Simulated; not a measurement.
**TiSe2 (1T monolayer type, one sheet): maximally localised Wannier functions**

Where do the localised orbitals of TiSe2 (1T monolayer type, one sheet) sit, how far are they spread, and how do the settings change that? Plan: PBE with spin-orbit coupling, anion s p, 6×6×1; PBE with spin-orbit coupling, metal d and anion p, 6×6×1 (level, trial orbitals, Wannier mesh).

Method: plane waves, PAW.

### 1 The structure to begin with

Symmetry: P-3m1, No. 164, trigonal system. Conventional cell: a = 3.556 Å, b = 3.556 Å, c = 30.490 Å, α = 90.00°, β = 90.00°, γ = 120.00°. Ti (site symmetry -3m) is surrounded by 6 Se at 2.55 Å. Around Se (site symmetry 3m) lie 3 Ti at 2.55 Å.

As a file:

```cif
data_structure
_symmetry_space_group_name_H-M 'P-3m1'
_symmetry_Int_Tables_number 164
_cell_length_a 3.5565
_cell_length_b 3.5565
_cell_length_c 30.4903
_cell_angle_alpha 90.000
_cell_angle_beta 90.000
_cell_angle_gamma 120.000
_cell_volume 333.99
loop_
_atom_site_label
_atom_site_type_symbol
_atom_site_symmetry_multiplicity
_atom_site_Wyckoff_symbol
_atom_site_fract_x
_atom_site_fract_y
_atom_site_fract_z
_atom_site_occupancy
Ti1 Ti 1 a 0.00000 0.00000 0.00000 1
Se1 Se 2 d 0.33333 0.66667 0.04984 1
```

Cell and atoms come from an earlier r2SCAN relaxation. No spin polarisation is used; should the compound be magnetic, its bands and low-energy spectrum would differ. The cell holds one sheet and vacuum, and is periodic in the plane alone; ε, where given, is a mean over the whole height of the cell, so ε₂ and ε₁ − 1 scale inversely with that height and aren't the sheet's own values.

### 2 PBE with spin-orbit coupling, anion s p, 6×6×1

input.yaml reads:

```yaml
crystal:
  lattice:
    - [3.5564983497, 0.0, 0.0]
    - [-1.7782491748, 3.0800179194, 0.0]
    - [0.0, 0.0, 30.4902849928]
  atoms:
    - { symbol: Ti, position: [0.0, 0.0, 0.2951759881] }
    - { symbol: Se, position: [0.3333333333, 0.6666666667, 0.3450125323] }
    - { symbol: Se, position: [0.6666666667, 0.3333333333, 0.2453394438] }
  periodic: [true, true, false]
kpoints:
  mp_grid: { grid: [6, 6, 1] }
  band_path:
    path:
      - [0, 0, 0]
      - [0.5, 0, 0]
      - [0.3333333333333, 0.3333333333333, 0]
      - [0, 0, 0]
    npoints: 10
hamiltonian:
  xc: pbe
scf:
  occupations: { method: fermi_dirac, width: 0.02 }
  n_extra_bands: 6
magnetization:
  noncollinear: true
  spin_orbit: true
output:
  forces: false
  stress: false
  eigenvalues: true
  wannier:
    kmesh: [6, 6, 1]
    projections: [{ species: Se, l: s, shell: 4 }, { species: Se, l: p, shell: 4 }]
    minimise: true
    write_hr: true
    conv_tol: 1.0e-08
    max_iter: 3000
```

Command:

```
$ dft run input.yaml --threads 4 --pin off --max-ram 5529MiB --backend cpu --events-out ev --progress --plain --runs-dir out
```

The log of the run:

```text
Warning: RAYON_NUM_THREADS=4 ignored (pool sized by the plan → 4); use --threads N
scf.n_extra_bands = 6 over 44 filled bands (N_el = 44.0): the run solves 50 bands
Engine: dft, aarch64-unknown-linux-gnu
Pseudopotentials: kind: paw_fr
Pseudopotential: Ti, paw_fr, valence charge 12, recommended cutoff 420 eV (normal), Ti.paw#standard-fr
Pseudopotential: Se, paw_fr, valence charge 16, recommended cutoff 420 eV (normal), Se.paw#standard-fr
Functional definition: PBE
  parameter kappa = 0.804
  parameter beta = 0.06672455060314922
  exchange = pbe_x(kappa = kappa, mu = beta*pi^2/3)
  correlation = pbe_c(beta = beta)
non-collinear run that drives no moment, with spin-orbit: no starting moment large enough to seed its density (crystal.atoms[].spin), no starting occupations that ask for one, no magnetisation constraint and no magnetic field, so the semilocal B_xc is pinned to zero
Crystal: 3 atoms, lattice volume = 333.993 Å³
Basis set: ecut = 420 eV, 6455 PW (Γ)
Bands: 50, of which v1, the nominal top of the filled ones, is band 44 counted from 1 (43 counted from 0)
Symmetry: 12 space group operations + 12 with time reversal
Magnetic group: BNS 164.86 (UNI 1316), of the structure as read, at distance tolerance 6.9e-5 Å
k-points: 7 of 36
Projection manifold: j_resolved (fully-relativistic pseudo-atomic orbitals)
Non-local potential: Ti, projectors of the file, l = 0: 3, l = 1: 4, l = 2: 6, l = 3: 2
Non-local potential: Se, projectors of the file, l = 0: 2, l = 1: 4, l = 2: 6, l = 3: 2
PAW form: soft (Blöchl's): semilocal exchange-correlation on the pseudo side does not see the compensation charge
PAW one-centre angular grid: Ti, 590 points (default); XC on 96 Gauss nodes
PAW one-centre angular grid: Se, 590 points (default); XC on 96 Gauss nodes
Initial density: superposition of atomic densities (neutral atoms: chi_scale 0, normalization atom)
Initial wavefunctions: pseudopotential atomic-orbital guess
Functional: x = pbe(κ = 0.804, μ = 0.2195149727645171), c = pbe(β = 0.06672455060314922)
SCF iter   1: F=—  HF=-13442.080278 eV  |F-HF|=—  |Δ(HF+E_count)|=         —  Δρ=2.30e-2  dr2=2.21e0  dr2_m=0.00e0 (ungated)  ethr=3.10e-3  |M|=0.00e0 ∫|m|=0.00e0 μB  |m|>n=0.0e0 m-floor=0.0e0 τ_xc=0.0e0  β_m=1.00  ⟨swp⟩=9.9  Hψ=926  notcnv=0
preconditioner: auto → LDOS  [insulator: Δε(μ)=0.308 eV  Ē_g=6.799 eV  σ=0.020 eV  W_gap=0.62  n_scr=18 (ndim 8)  ℏωp=8.1 eV  f_vac=0.771  D(μ)=2.02/eV (n_scr^D=10)  ε∞_Penn≈2.4  β→1.0]
spin=Noncollinear: LDOS preconditioning applied to the charge; magnetization (m_x, m_y, m_z) channels mix plain (no charge-response kernel on spin).
SCF iter   2: F=—  HF=-13441.943234 eV  |F-HF|=—  |Δ(HF+E_count)|=   1.37e-1  Δρ=1.39e-2  dr2=1.19e0  dr2_m=0.00e0 (ungated)  ethr=3.10e-3  |M|=0.00e0 ∫|m|=0.00e0 μB  |m|>n=0.0e0 m-floor=0.0e0 τ_xc=0.0e0  β_m=0.80  ⟨swp⟩=3.7  Hψ=449  notcnv=0  defer=6
SCF iter   3: F=—  HF=-13441.574166 eV  |F-HF|=—  |Δ(HF+E_count)|=   3.69e-1  Δρ=2.78e-3  dr2=2.73e-2  dr2_m=0.00e0 (ungated)  ethr=2.69e-3  |M|=0.00e0 ∫|m|=0.00e0 μB  |m|>n=0.0e0 m-floor=0.0e0 τ_xc=0.0e0  β_m=0.79  ⟨swp⟩=3.1  Hψ=345  notcnv=0  defer=6
SCF iter   4: F=—  HF=-13441.575550 eV  |F-HF|=—  |Δ(HF+E_count)|=   1.38e-3  Δρ=1.33e-3  dr2=8.95e-3  dr2_m=0.00e0 (ungated)  ethr=6.20e-5  |M|=0.00e0 ∫|m|=0.00e0 μB  |m|>n=0.0e0 m-floor=0.0e0 τ_xc=0.0e0  β_m=0.71  ⟨swp⟩=3.1  Hψ=375  notcnv=0  defer=6
SCF iter   5: F=—  HF=-13441.574353 eV  |F-HF|=—  |Δ(HF+E_count)|=   1.20e-3  Δρ=2.84e-4  dr2=1.20e-4  dr2_m=0.00e0 (ungated)  ethr=2.03e-5  |M|=0.00e0 ∫|m|=0.00e0 μB  |m|>n=0.0e0 m-floor=0.0e0 τ_xc=0.0e0  β_m=0.85  ⟨swp⟩=2.7  Hψ=279  notcnv=0  defer=6
SCF iter   6: F=—  HF=-13441.574502 eV  |F-HF|=—  |Δ(HF+E_count)|=   1.48e-4  Δρ=7.28e-5  dr2=2.79e-5  dr2_m=0.00e0 (ungated)  ethr=2.73e-7  |M|=0.00e0 ∫|m|=0.00e0 μB  |m|>n=0.0e0 m-floor=0.0e0 τ_xc=0.0e0  β_m=0.80  ⟨swp⟩=3.3  Hψ=396  notcnv=0  defer=6
SCF iter   7: F=—  HF=-13441.574555 eV  |F-HF|=—  |Δ(HF+E_count)|=   5.36e-5  Δρ=1.80e-5  dr2=1.20e-6  dr2_m=0.00e0 (ungated)  ethr=6.35e-8  |M|=0.00e0 ∫|m|=0.00e0 μB  |m|>n=0.0e0 m-floor=0.0e0 τ_xc=0.0e0  β_m=0.81  ⟨swp⟩=3.6  Hψ=378  notcnv=0  defer=6
SCF iter   8: F=—  HF=-13441.574556 eV  |F-HF|=—  |Δ(HF+E_count)|=   9.56e-7  Δρ=5.00e-6  dr2=1.09e-7  dr2_m=0.00e0 (ungated)  ethr=2.73e-9  |M|=0.00e0 ∫|m|=0.00e0 μB  |m|>n=0.0e0 m-floor=0.0e0 τ_xc=0.0e0  β_m=0.79  ⟨swp⟩=3.9  Hψ=416  notcnv=0  defer=6
SCF iter   9: F=-13441.574556 eV  HF=-13441.574556 eV  |F-HF|=1.95e-9  |Δ(HF+E_count)|=   4.14e-8  Δρ=8.54e-7  dr2=2.04e-9  dr2_m=0.00e0 (ungated)  ethr=2.27e-10  |M|=0.00e0 ∫|m|=0.00e0 μB  |m|>n=0.0e0 m-floor=0.0e0 τ_xc=0.0e0  ⟨swp⟩=8.3  Hψ=671  notcnv=0
SCF 1 converged in 9 iterations: F = -13441.574556 eV  dr2 = 2.04e-9
NSCF: frozen V_eff on 31 k-points
NSCF: frozen V_eff on 9 k-points
the Wannier pass solved 9 of the 36 points of its mesh, and has the states at the others by symmetry: states obtained by the crystal's operations at points that were solved too leave a residual of 3.70e-13 eV (read by the count's bands and the next), within 8.33e-6 eV
NSCF: frozen V_eff on 9 k-points
the Wannier pass solved 9 of the 36 points of its mesh, and has the states at the others by symmetry: states obtained by the crystal's operations at points that were solved too leave a residual of 2.44e-13 eV (read by the count's bands and the next), within 8.33e-6 eV
SCF converged after 9 iterations
Magnetization: |M| = 0.0000 μB,  M = (+0.0000, +0.0000, +0.0000) μB
Absolute magnetization: 0.0000 μB (∫|m|)
  site 0: m = (+0.0000, +0.0000, +0.0000) μB, |m| = 0.0000 μB  (R = 1.05 Å)
  site 1: m = (+0.0000, +0.0000, +0.0000) μB, |m| = 0.0000 μB  (R = 1.05 Å)
  site 2: m = (+0.0000, +0.0000, +0.0000) μB, |m| = 0.0000 μB  (R = 1.05 Å)
Free energy (F): -13441.574556 eV
Harris-Foulkes:  -13441.574556 eV  (|F-HF|=1.95e-9)
Internal energy: -13441.572322 eV  (E = F + TS)
E sigma→0 (E₀):  -13441.573439 eV
Entropy (-TS):   -0.002234 eV (-0.745 meV/atom)
Fermi energy:    -5.321146 eV
--- Per-component energies (eV) ---
  E_band       = -1579.458266
  E_kinetic    = 508.975983
  E_local      = -102138.765050  (includes V_loc(G=0)·N_el)
  E_nonlocal   = -1184.828411
  E_hartree    = 50642.685903
  E_xc         = -306.621513
  E_vxc        = -319.209718  (∫ρ·V_xc dr)
  E_paw        = -4869.701767  (= ΣΔE_a)
  E_vpaw       = 268.995449  (= ΣTr[D̂ρ^β])
  E_aug_tail   = -0.001087  (compensation charges beyond the density's cutoff)
  E_ewald      = 43906.683619
  E_smearing   = -0.002234  (= −TS)
  E_closure    = 0.000000  (closes the sum)
  Σ components = -13441.574556   (vs F -13441.574556, Δ=0.00e0)
--- Band table (eV; the first three rows and the last of 7) ---
  k-point 0: bands = ["-62.9863", "-62.9863", "-53.0780", "-53.0780", "-53.0779", "-53.0779", "-53.0545", "-53.0545", "-53.0542", "-53.0542", "-52.1896", "-52.1896", "-52.1893", "-52.1893", "-52.1706", "-52.1706", "-52.1704", "-52.1704", "-52.1584", "-52.1584", "-52.1581", "-52.1581", "-39.6482", "-39.6482", "-38.9959", "-38.9959", "-38.9835", "-38.9835", "-18.9919", "-18.9919", "-18.0147", "-18.0147", "-9.8117", "-9.8117", "-7.7239", "-7.7239", "-7.5894", "-7.5894", "-6.7025", "-6.7025", "-5.1047", "-5.1047", "-4.9243", "-4.9243", "-4.9218", "-4.9218", "-4.7946", "-4.7946", "-4.4753", "-4.4753"]
  k-point 1: bands = ["-62.9847", "-62.9847", "-53.0778", "-53.0778", "-53.0778", "-53.0778", "-53.0545", "-53.0545", "-53.0542", "-53.0542", "-52.1893", "-52.1893", "-52.1892", "-52.1892", "-52.1706", "-52.1706", "-52.1703", "-52.1703", "-52.1583", "-52.1583", "-52.1580", "-52.1580", "-39.6548", "-39.6548", "-39.0018", "-39.0018", "-38.9920", "-38.9920", "-18.7157", "-18.7157", "-17.8988", "-17.8988", "-9.4765", "-9.4765", "-8.4574", "-8.4574", "-7.5863", "-7.5863", "-6.9874", "-6.9874", "-6.2311", "-6.2311", "-5.9181", "-5.9181", "-4.8658", "-4.8658", "-4.0944", "-4.0944", "-3.9569", "-3.9569"]
  k-point 2: bands = ["-62.9815", "-62.9815", "-53.0776", "-53.0776", "-53.0774", "-53.0774", "-53.0544", "-53.0544", "-53.0540", "-53.0540", "-52.1888", "-52.1888", "-52.1887", "-52.1887", "-52.1708", "-52.1708", "-52.1702", "-52.1702", "-52.1581", "-52.1581", "-52.1578", "-52.1578", "-39.6689", "-39.6689", "-39.0292", "-39.0292", "-38.9924", "-38.9924", "-18.0648", "-18.0648", "-17.6525", "-17.6525", "-9.5571", "-9.5571", "-9.0914", "-9.0914", "-8.4047", "-8.4047", "-7.6031", "-7.6031", "-6.7585", "-6.7585", "-6.4266", "-6.4266", "-5.1983", "-5.1983", "-3.9704", "-3.9704", "-3.7237", "-3.7237"]
  k-point 6: bands = ["-62.9790", "-62.9790", "-53.0773", "-53.0773", "-53.0772", "-53.0772", "-53.0543", "-53.0543", "-53.0540", "-53.0540", "-52.1884", "-52.1884", "-52.1884", "-52.1884", "-52.1707", "-52.1707", "-52.1703", "-52.1703", "-52.1579", "-52.1579", "-52.1577", "-52.1577", "-39.6790", "-39.6790", "-39.0429", "-39.0429", "-38.9999", "-38.9999", "-17.4643", "-17.4643", "-17.4596", "-17.4596", "-9.3697", "-9.3697", "-9.3250", "-9.3250", "-9.2246", "-9.2246", "-7.9915", "-7.9915", "-7.5890", "-7.5890", "-7.5599", "-7.5599", "-4.3026", "-4.3026", "-3.9384", "-3.9384", "-3.8920", "-3.8920"]
Wannier search: line search 1 of at most 3000: gauge-dependent spread (as the search counts it) 8.3045466 Å², largest recent change 1.5e0 Å² and fall left 2.0e-1 Å² against conv_tol 1.0e-8 Å², 0 stops escaped
```

Wall time 42 s (4 threads of Arm Neoverse V2, shared host); peak memory 1.4 GiB.

wannier.win, as written (k points left out):

```
! dft wannier90 interface
! projections by site (counted from 0) and shell: 1 4S, 2 4S, 1 4P, 2 4P
! states of the run's bands (counted from 1): 29-32, combinations of 33-48
! their least projectability: 0.5923
num_bands = 16
num_wann  = 16
num_iter  = 2000
conv_tol = 1e-8
conv_window = 5
guiding_centres = true
spinors = true
write_hr = true

begin unit_cell_cart
Ang
  3.556498349724461  -2.8867649276360095e-11  0.0
  -1.7782491748372307  3.0800179193932498  0.0
  0.0  0.0  30.4902849928
end unit_cell_cart

begin atoms_frac
Ti  0.0  0.0  0.2951759880666667
Se  0.3333333333333333  0.6666666666666666  0.3450125323166667
Se  0.6666666666666666  0.3333333333333333  0.24533944381666667
end atoms_frac

mp_grid = 6 6 1
```

wannier.win names the bands that the functions span: 29-32, combinations of 33-48 (counted from 1; 44 are filled by count, though the bands overlap). Combinations are drawn from entangled bands, so such a model needn't follow any one band.

The head of wannier.spreads.toml:

```toml
omega_i_ang2 = 25.834154089245885
omega_d_ang2 = 0.06033449999102052
omega_od_ang2 = 4.077165492672617
omega_total_ang2 = 29.971654081909524
least_projectability = 0.59227731070183
b_vectors_match_mmn = true
n_iter = 44
converged = true
rejected_fitted_steps = 0
```

The functions (centres in Å, on-site energies from the highest level of the last filled band):

```
 n       x      y       z  spread (Å²)  on-site (eV)  nearest atoms  distance (Å)
 1   0.000  2.053  10.884        1.698        -6.236            Se2          0.36
 2   0.000  2.053  10.884        1.698        -6.236            Se2          0.36
 3   1.778  1.027   7.116        1.698        -6.236            Se3          0.36
 4   1.778  1.027   7.116        1.698        -6.236            Se3          0.36
 5  -0.511  2.349  10.056        1.932        -5.304            Se2          0.75
 6  -0.511  2.349  10.056        1.932        -5.304            Se2          0.75
 7   0.511  2.349  10.056        1.932        -5.304            Se2          0.75
 8   0.511  2.349  10.056        1.932        -5.304            Se2          0.75
 9   0.000  1.463  10.056        1.932        -5.304            Se2          0.75
10   0.000  1.463  10.056        1.932        -5.304            Se2          0.75
11   2.290  0.731   7.944        1.932        -5.304            Se3          0.75
12   2.290  0.731   7.944        1.932        -5.304            Se3          0.75
13   1.267  0.731   7.944        1.932        -5.304            Se3          0.75
14   1.267  0.731   7.944        1.932        -5.304            Se3          0.75
15   1.778  1.617   7.944        1.932        -5.304            Se3          0.75
16   1.778  1.617   7.944        1.932        -5.304            Se3          0.75
```

The largest hoppings ⟨m, 0|H|n, R⟩, one of each Hermitian pair (moduli):

```
 m   n      R  distance (Å)  |t| (eV)
 3  13  0 0 0          1.02     2.670
 4  14  0 0 0          1.02     2.670
 4  16  0 0 0          1.02     2.666
 3  15  0 0 0          1.02     2.666
 3  11  0 0 0          1.02     2.665
 4  12  0 0 0          1.02     2.665
 2   8  0 0 0          1.02     2.623
 1   7  0 0 0          1.02     2.623
 1   5  0 0 0          1.02     2.623
 2   6  0 0 0          1.02     2.623
 2  10  0 0 0          1.02     2.599
 1   9  0 0 0          1.02     2.599
13  15  0 0 0          1.02     2.155
14  16  0 0 0          1.02     2.155
```

Interpolated bands at the corners of the path, eV from the highest level of the last filled band (the lowest 8 left out):

```
point     e9    e10    e11    e12    e13    e14    e15    e16
    Γ  -2.67  -2.67  -1.78  -1.78  -0.18  -0.18   0.13   0.13
    M  -3.07  -3.07  -2.77  -2.77  -2.30  -2.30  -1.56  -1.56
    K  -4.30  -4.30  -3.07  -3.07  -2.66  -2.66  -2.64  -2.64
    Γ  -2.67  -2.67  -1.78  -1.78  -0.18  -0.18   0.13   0.13
```


(Continued in part 2 of 2.)
